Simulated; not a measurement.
# Li (sc type): a single-point run

The task is a single-point run on Li (sc type).

Program: an electronic-structure code. Level of theory: DFT, PBE, all-electron PAW with datasets made for the crystal, scalar-relativistic. These are calculated values, not measurements.

**1. The system as given**

It takes space group Pm-3m (No. 221, cubic). Conventional cell: a = 2.060 Å, b = 2.060 Å, c = 2.060 Å, α = 90.00°, β = 90.00°, γ = 90.00°. Around Li (site symmetry m-3m) lie 6 Li at 2.06 Å.

Coordinates:

```cif
data_structure
_symmetry_space_group_name_H-M 'Pm-3m'
_symmetry_Int_Tables_number 221
_cell_length_a 2.0602
_cell_length_b 2.0602
_cell_length_c 2.0602
_cell_angle_alpha 90.000
_cell_angle_beta 90.000
_cell_angle_gamma 90.000
_cell_volume 8.74
loop_
_atom_site_label
_atom_site_type_symbol
_atom_site_symmetry_multiplicity
_atom_site_Wyckoff_symbol
_atom_site_fract_x
_atom_site_fract_y
_atom_site_fract_z
_atom_site_occupancy
Li1 Li 1 a 0.00000 0.00000 0.00000 1
```

**2. The run**

input.yaml

```yaml
crystal:
  lattice:
    - [2.0602458888, 0.0, 0.0]
    - [0.0, 2.0602458888, 0.0]
    - [0.0, 0.0, 2.0602458888]
  atoms:
    - { symbol: Li, position: [0.0, 0.0, 0.0] }
kpoints:
  mp_grid: { grid: [14, 14, 14] }
scf:
  occupations: { method: fermi_dirac, width: 0.05 }
  max_iter: 3
hamiltonian:
  xc: pbe
  pseudopotentials: { kind: all_electron, datasets: crystal }
output:
  forces: true
  stress: true
  eigenvalues: true
```

Command:

```bash
$ dft run input.yaml --threads 1 --pin off --max-ram 2048MiB --backend cpu --events-out ev --progress --plain --runs-dir out
```

What happens when this is run?

After 3 cycles the loop was ended unconverged. The density residual dr2 fell from 0.0248 to 2.4e-5 eV (threshold 3.1e-8) and was still falling. The test that failed last is that of the onsite residual, at 1.3e-4. Nothing that it prints is a result.

Look at the input: scf.max_iter is 3. The run was allowed too few self-consistency cycles to reach its threshold.

The cure: delete scf.max_iter (the default then holds).

Time and hardware: of two timed runs behind this (1 unconverged or failed), the shorter lasted 0.69 s of wall time and the longer 1.7 s, on one thread of Arm Neoverse V2. The hosts were shared, and the program was a development build.
